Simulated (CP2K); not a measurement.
# CuH3O2 (SMILES [OH][Cu-][OH2+]), step by step

We compute a structure relaxation (GFN0-xTB), then the harmonic vibrations of CuH3O2. 

The results are computed with CP2K 2026.2.

3 further runs of the same task are left out: 3 set aside as unsound or not needed.

## (1) The structure to begin with

CuH3O2 has 6 atoms, charge 0, and is taken as a singlet. As SMILES, `[OH][Cu-][OH2+]`. All atoms were displaced at random from a relaxed shape. The run starts from this shape.

Bond lengths: O1–Cu2 1.710 Å, Cu2–O3 1.915 Å, O1–H4 0.921 Å, O3–H5 0.965 Å, O3–H6 0.902 Å. Angles: O1–Cu2–O3 176.4°, Cu2–O1–H4 112.5°, Cu2–O3–H5 95.2°, Cu2–O3–H6 102.8°, H5–O3–H6 113.3°.

## (2) A geometry optimisation at GFN0-xTB (run 1)

The input, job.inp:

```
&FORCE_EVAL
 METHOD QUICKSTEP
 &DFT
  ! Quickstep
  &QS
   METHOD XTB
   EPS_DEFAULT 1.0E-10
   &XTB
    GFN_TYPE 0
    CHECK_ATOMIC_CHARGES F
   &END
  &END
  &POISSON
   PERIODIC NONE
   POISSON_SOLVER ANALYTIC
  &END
  &SCF
   SCF_GUESS ATOMIC
   EPS_SCF 1.0E-07
   MAX_SCF 150
   ADDED_MOS 8
   &DIAGONALIZATION
    ALGORITHM STANDARD
   &END
   &MIXING
    METHOD DIRECT_P_MIXING
    ALPHA 0.4
   &END
   &SMEAR ON
    METHOD FERMI_DIRAC
    ELECTRONIC_TEMPERATURE [K] 300
   &END
  &END
  ! extra output
  &PRINT
   &MOMENTS
    PERIODIC F
    REFERENCE COM
    MAX_MOMENT 1
   &END
   &MULLIKEN OFF
   &END
   &HIRSHFELD OFF
   &END
  &END
 &END
 ! atoms, cell and kinds
 &SUBSYS
  ! box in angstrom
  &CELL
   ABC 14.2 11.8 11.8
   PERIODIC NONE
  &END
  &COORD
   UNIT bohr
   O     -3.4372153    -1.5364664    -1.1847657
   Cu    -0.5452767    -0.5823796    -0.1062744
   O      2.6711827     0.3376374     1.2710751
   H     -4.4462440    -0.2001522    -1.6574882
   H      3.5565685     0.2772115    -0.3214859
   H      2.4000939     1.9233803     1.8329625
  &END
  &TOPOLOGY
   &CENTER_COORDINATES
   &END
  &END
 &END
&END

! ionic moves
&MOTION
 &GEO_OPT
  OPTIMIZER BFGS
  MAX_ITER 100
  MAX_FORCE 1.0E-04
  RMS_FORCE 6.7E-05
 &END
 &PRINT
  &TRAJECTORY
   &EACH
    GEO_OPT 1
   &END
  &END
  &FORCES ON
   &EACH
    GEO_OPT 1
   &END
  &END
  &RESTART OFF
  &END
  &RESTART_HISTORY OFF
  &END
 &END
&END

&GLOBAL
 PROJECT job
 RUN_TYPE GEO_OPT
 PRINT_LEVEL LOW
&END
```

Launch:

```
$ OMP_NUM_THREADS=1 cp2k.psmp job.inp > job.out
```

Output:

```text
CP2K| version string:                                       CP2K version 2026.2
[...]
 GLOBAL| Method name                                                        CP2K
[...]
 GLOBAL| Run type                                                        GEO_OPT
[...]
                             - Atoms:                                          6
[...]
                             - Spherical basis functions:                     23
[...]
 Number of electrons:                                                         26
[...]
 ENERGY| Total FORCE_EVAL ( QS ) energy [hartree]            -12.723845588203606
[...]
 OPT| Step number                                                              0
[...]
 OPT| Total energy [hartree]                                      -12.7238455882
[...]
 OPT| Step number                                                             17
[...]
 OPT| Total energy [hartree]                                      -12.7371231835
[...]
 OPT| Step number                                                             18
[...]
 OPT| Total energy [hartree]                                      -12.7371233191
[...]
 ***                    GEOMETRY OPTIMIZATION COMPLETED                      ***
[...]
  Fermi energy:                                                -0.25057975235008
[...]
 TB_DIPOLE| Moment [Debye]          8.15461529       3.60562749       2.66470346
 TB_DIPOLE| Derivative [a.u.]       0.00000000       0.00000000       0.00000000
 ENERGY| Total FORCE_EVAL ( QS ) energy [hartree]            -12.737123319065192
[...]
```

It took 0.99 s on 1 thread of Intel Xeon 6975P-C (Granite Rapids), shared host; peak memory 0.18 GiB.

The path in brief:

```csv
step,energy from the first frame kept (eV),largest force (eV/Å)
1,0.0000,1.5196
2,-0.0703,0.9946
3,-0.0986,0.7280
4,-0.1167,0.4362
5,-0.1271,0.1769
6,-0.1301,0.0763
7,-0.1315,0.0923
8,-0.1322,0.0570
9,-0.1324,0.0449
10,-0.1326,0.0305
11,-0.1327,0.0449
12,-0.1328,0.0334
13,-0.1328,0.0162
14,-0.1329,0.0126
15,-0.1329,0.0157
16,-0.1329,0.0130
17,-0.1329,0.0069
18,-0.1329,0.0043
19,-0.1329,0.0043
```

After the run. Bond lengths: O1–Cu2 1.925 Å, Cu2–O3 1.888 Å, O1–H4 0.961 Å, O3–H5 0.966 Å, O3–H6 0.966 Å. Angles: O1–Cu2–O3 175.5°, Cu2–O1–H4 109.7°, Cu2–O3–H5 107.2°, Cu2–O3–H6 107.1°, H5–O3–H6 104.5°.

## (3) The harmonic vibrations at GFN0-xTB (run 2)

The input, mol.inp:

```
&FORCE_EVAL
  METHOD Quickstep
  &DFT
    &QS
      METHOD XTB
      EPS_DEFAULT 1.0E-10
      &XTB
        GFN_TYPE 0
        CHECK_ATOMIC_CHARGES F
      &END XTB
    &END QS
    &POISSON
      PERIODIC NONE
      POISSON_SOLVER ANALYTIC
    &END POISSON
    &SCF
      SCF_GUESS ATOMIC
      EPS_SCF 1.0E-08
      MAX_SCF 150
      ADDED_MOS 8
      &DIAGONALIZATION
        ALGORITHM STANDARD
      &END DIAGONALIZATION
      &MIXING
        METHOD DIRECT_P_MIXING
        ALPHA 0.4
      &END MIXING
      &SMEAR ON
        METHOD FERMI_DIRAC
        ELECTRONIC_TEMPERATURE [K] 300
      &END SMEAR
    &END SCF
    &PRINT
      &MOMENTS
        PERIODIC F
        REFERENCE COM
        MAX_MOMENT 1
      &END MOMENTS
      &MULLIKEN OFF
      &END MULLIKEN
      &HIRSHFELD OFF
      &END HIRSHFELD
    &END PRINT
  &END DFT
  &SUBSYS
    &CELL
      ABC 14.5 11.9 11.9
      PERIODIC NONE
    &END CELL
    &COORD
      UNIT bohr
      O     10.1124839     9.2856455     9.8069794
      Cu    13.3614163    10.4002835    11.0042399
      O     16.5768703    11.2443032    12.3005845
      H      9.1320580    10.7166463     9.2721623
      H     17.7195140    11.3568175    10.8823318
      H     16.4681449    12.9510660    12.9375847
    &END COORD
    &TOPOLOGY
      &CENTER_COORDINATES
      &END CENTER_COORDINATES
    &END TOPOLOGY
  &END SUBSYS
&END FORCE_EVAL

&VIBRATIONAL_ANALYSIS
  DX 0.01
  INTENSITIES T
  NPROC_REP 1
  &PRINT
    &PROGRAM_RUN_INFO ON
    &END PROGRAM_RUN_INFO
  &END PRINT
&END VIBRATIONAL_ANALYSIS

&GLOBAL
  PROJECT mol
  RUN_TYPE VIBRATIONAL_ANALYSIS
  PRINT_LEVEL LOW
&END GLOBAL
```

Launch:

```
$ OMP_NUM_THREADS=1 cp2k.psmp mol.inp > mol.out
```

Output:

```text
CP2K| version string:                                       CP2K version 2026.2
[...]
 GLOBAL| Method name                                                        CP2K
[...]
 GLOBAL| Run type                                           VIBRATIONAL_ANALYSIS
[...]
                             - Atoms:                                          6
[...]
                             - Spherical basis functions:                     23
[...]
  Dipole moment [Debye]
    X=   -0.00017302 Y=   -0.00267904 Z=    0.00719802     Total=     0.00768236
 VIB|
[...]
 VIB|Frequency (cm^-1)  4.0154491155E+01    1.1324458494E+02    1.1488809114E+02
 VIB|IR int (KM/Mole)   1.0445452810E+01    1.6076221259E+00    1.4034672709E+00
[...]
 VIB|Frequency (cm^-1)  6.4388669195E+02    6.5263562640E+02    1.5760364728E+03
 VIB|IR int (KM/Mole)   9.7612648945E+00    1.8661011125E+01    3.1043761539E+01
[...]
 VIB|Frequency (cm^-1)  3.4239728543E+03    3.4284473668E+03    3.4459621351E+03
 VIB|IR int (KM/Mole)   3.0141956358E-02    7.7185873466E-02    2.4511848688E+00
[...]
```

Wall time 1.1 s (1 thread of Intel Xeon 6975P-C (Granite Rapids), shared host); peak memory 0.19 GiB.

## (4) What came out

| quantity | value |
| --- | --- |
| run 1, GFN0-xTB: total energy at the end | -12.73712 Eh |
| run 1, GFN0-xTB: dipole moment (from atomic charges alone) | 9.31 D |
| run 1, GFN0-xTB: dispersion energy | -1.86 kJ/mol |
| run 2, GFN0-xTB: lowest harmonic wavenumber | 40 cm⁻¹ |
| run 2, GFN0-xTB: highest harmonic wavenumber | 3446 cm⁻¹ |
| run 2, GFN0-xTB: zero-point energy | 87.0 kJ/mol |

**Reading.** The dipole (run 1, GFN0-xTB) comes from point charges on the atoms alone, without atomic dipoles, so it is partial. The optimisation (run 1, GFN0-xTB) took 18 steps and changed the energy by -0.361 eV. All 12 modes (run 2, GFN0-xTB) are real, so the shape is a minimum at this level.
